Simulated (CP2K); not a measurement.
# GaHClO (SMILES [O][GaH][Cl]) at PM6

Aim: the vertical electron affinity of GaHClO at PM6, from 2 runs. 

The results are computed with CP2K 2026.2.

4 further runs of the same task are left out: 4 set aside as unsound or not needed.

## 1. The molecule

GaHClO has 4 atoms, charge 0, and is taken as a doublet. SMILES: `[O][GaH][Cl]`. Geometry: relaxed at PBE0-D4/def2-TZVP.

Bond lengths: O1–Ga2 1.796 Å, Ga2–Cl3 2.128 Å, Ga2–H4 1.543 Å. Angles: O1–Ga2–Cl3 112.7°, O1–Ga2–H4 122.7°, Cl3–Ga2–H4 124.6°.

## 2. A single-point energy at PM6

Contents of mol.inp:

```
&GLOBAL
  PROJECT mol
  RUN_TYPE ENERGY
  PRINT_LEVEL MEDIUM
&END

&FORCE_EVAL
  METHOD QUICKSTEP
  &DFT
    MULTIPLICITY 2
    UKS T
    &QS
      METHOD PM6
      EPS_DEFAULT 1.0E-10
      &SE
        &COULOMB
          CUTOFF [angstrom] 50
          RC_RANGE [angstrom] 0
        &END
        &EXCHANGE
          CUTOFF [angstrom] 50
          RC_RANGE [angstrom] 0
        &END
      &END
    &END
    ! cluster boundary conditions
    &POISSON
      PERIODIC NONE
      POISSON_SOLVER ANALYTIC
    &END
    &SCF
      SCF_GUESS ATOMIC
      EPS_SCF 1.0E-06
      MAX_SCF 40
      &OT
        MINIMIZER DIIS
        PRECONDITIONER FULL_ALL
      &END
      &OUTER_SCF
        EPS_SCF 1.0E-06
        MAX_SCF 10
      &END
    &END
    &PRINT
      &MOMENTS
        PERIODIC F
        REFERENCE COM
        MAX_MOMENT 1
      &END
      &MO_CUBES
        NLUMO 5
        NHOMO -1
        WRITE_CUBE F
      &END
      &HIRSHFELD OFF
      &END
    &END
  &END
  &SUBSYS
    &CELL
      ABC 12.8 13 11.2
      PERIODIC NONE
    &END
    &COORD
      O      5.004750     6.425700     5.261250
      Ga     6.775450     6.687700     5.412250
      Cl     7.795250     4.986100     6.182250
      H      7.458250     8.013900     5.017750
    &END
  &END
&END
```

On the command line:

```
$ OMP_NUM_THREADS=1 cp2k.psmp -i mol.inp -o mol.out
```

Output, shortened:

```text
CP2K| version string:                                       CP2K version 2026.2
[...]
 GLOBAL| Method name                                                        CP2K
[...]
 GLOBAL| Run type                                                         ENERGY
[...]
                             - Atoms:                                          4
[...]
                             - Spherical basis functions:                     18
[...]
 Number of electrons:                                                          9
[...]
     1 OT DIIS     0.15E+00    0.0     0.12408595       -20.9066618572 -2.09E+01
[...]
     9 OT DIIS     0.15E+00    0.0     0.00000042       -22.7306866635 -5.36E-10
  *** SCF run converged in     9 steps ***
  Core-core repulsion energy [eV]:                            499.00879728360769
  Core Hamiltonian energy [eV]:                              -987.47495495327985
  Two-electron integral energy [eV]:                         -260.13456490803003
  Electronic energy [eV]:                                   -1117.54223740729481
  Total energy [eV]:                                         -618.53344012368711
  Atomic reference energy [eV]:                               617.40538633469589
  Heat of formation [kcal/mol]:                               -26.01354041903715
[...]
 SE_DIPOLE| Moment [Debye]         -0.76828595      -1.71691763       0.52583290
 SE_DIPOLE| Derivative [a.u.]       0.00000000       0.00000000       0.00000000
 *** WARNING in qs_scf_post_se.F:140 :: Printing of MO cube files not ***
 *** implemented for Semi-Empirical method.                           ***
 ENERGY| Total FORCE_EVAL ( QS ) energy [hartree]            -22.730686663503079
[...]
```

Wall time 0.7 s (1 thread of Arm Neoverse V2, shared host).

## 3. The singlet anion, same level

Contents of gas.inp:

```
&GLOBAL
    PROJECT_NAME gas
    RUN_TYPE ENERGY
    PRINT_LEVEL MEDIUM
&END

&FORCE_EVAL
    METHOD Quickstep
    &DFT
        CHARGE -1
        ! Quickstep
        &QS
            METHOD PM6
            EPS_DEFAULT 1.0E-10
            &SE
                &COULOMB
                    CUTOFF [angstrom] 50
                    RC_RANGE [angstrom] 0
                &END
                &EXCHANGE
                    CUTOFF [angstrom] 50
                    RC_RANGE [angstrom] 0
                &END
            &END
        &END
        ! isolated system
        &POISSON
            PERIODIC NONE
            POISSON_SOLVER ANALYTIC
        &END
        ! self-consistent field
        &SCF
            SCF_GUESS ATOMIC
            EPS_SCF 1.0E-06
            MAX_SCF 40
            &OT
                MINIMIZER DIIS
                PRECONDITIONER FULL_ALL
            &END
            &OUTER_SCF
                EPS_SCF 1.0E-06
                MAX_SCF 10
            &END
        &END
        &PRINT
            &MOMENTS
                PERIODIC F
                REFERENCE COM
                MAX_MOMENT 1
            &END
            &MO_CUBES
                NLUMO 5
                NHOMO -1
                WRITE_CUBE F
            &END
            &HIRSHFELD OFF
            &END
        &END
    &END
    &SUBSYS
        ! vacuum box
        &CELL
            ABC 12.8 13 11.2
            PERIODIC NONE
        &END
        &COORD
            O      5.004750     6.425700     5.261250
            Ga     6.775450     6.687700     5.412250
            Cl     7.795250     4.986100     6.182250
            H      7.458250     8.013900     5.017750
        &END
    &END
&END
```

On the command line:

```
$ OMP_NUM_THREADS=1 cp2k.psmp -i gas.inp -o gas.out
```

Output, shortened:

```text
CP2K| version string:                                       CP2K version 2026.2
[...]
 GLOBAL| Method name                                                        CP2K
[...]
 GLOBAL| Run type                                                         ENERGY
[...]
                             - Atoms:                                          4
[...]
                             - Spherical basis functions:                     18
[...]
 Number of electrons:                                                         18
[...]
     1 OT DIIS     0.15E+00    0.0     0.24821033       -20.8403246862 -2.08E+01
[...]
    28 OT DIIS     0.15E+00    0.0     0.00000070       -22.8457335960 -1.31E-11
  *** SCF run converged in    28 steps ***
  Core-core repulsion energy [eV]:                            499.00879728360769
  Core Hamiltonian energy [eV]:                             -1046.08103420717589
  Two-electron integral energy [eV]:                         -149.18357888368598
  Electronic energy [eV]:                                   -1120.67282364901871
  Total energy [eV]:                                         -621.66402636541113
  Atomic reference energy [eV]:                               617.40538633469589
  Heat of formation [kcal/mol]:                               -98.20657990803828
[...]
 SE_DIPOLE| Moment [Debye]         -5.02347500      -1.53236293      -0.13728772
 SE_DIPOLE| Derivative [a.u.]       0.00000000       0.00000000       0.00000000
 *** WARNING in qs_scf_post_se.F:140 :: Printing of MO cube files not ***
 *** implemented for Semi-Empirical method.                           ***
 ENERGY| Total FORCE_EVAL ( QS ) energy [hartree]            -22.845733596001136
[...]
```

Wall time 0.36 s (1 thread of Arm Neoverse V2, shared host).

## 4. Outcome

Level: PM6.

```
                                         quantity           value
                     doublet GaHClO: total energy    -22.73069 Eh
                    doublet GaHClO: dipole moment          1.95 D
                doublet GaHClO: heat of formation  -26.0 kcal/mol
                      singlet anion: total energy    -22.84573 Eh
                 singlet anion: heat of formation  -98.2 kcal/mol
vertical electron affinity (to the singlet anion)        3.131 eV
```

In words: At fixed nuclei the extra electron is bound by 3.13 eV (302 kJ/mol). 
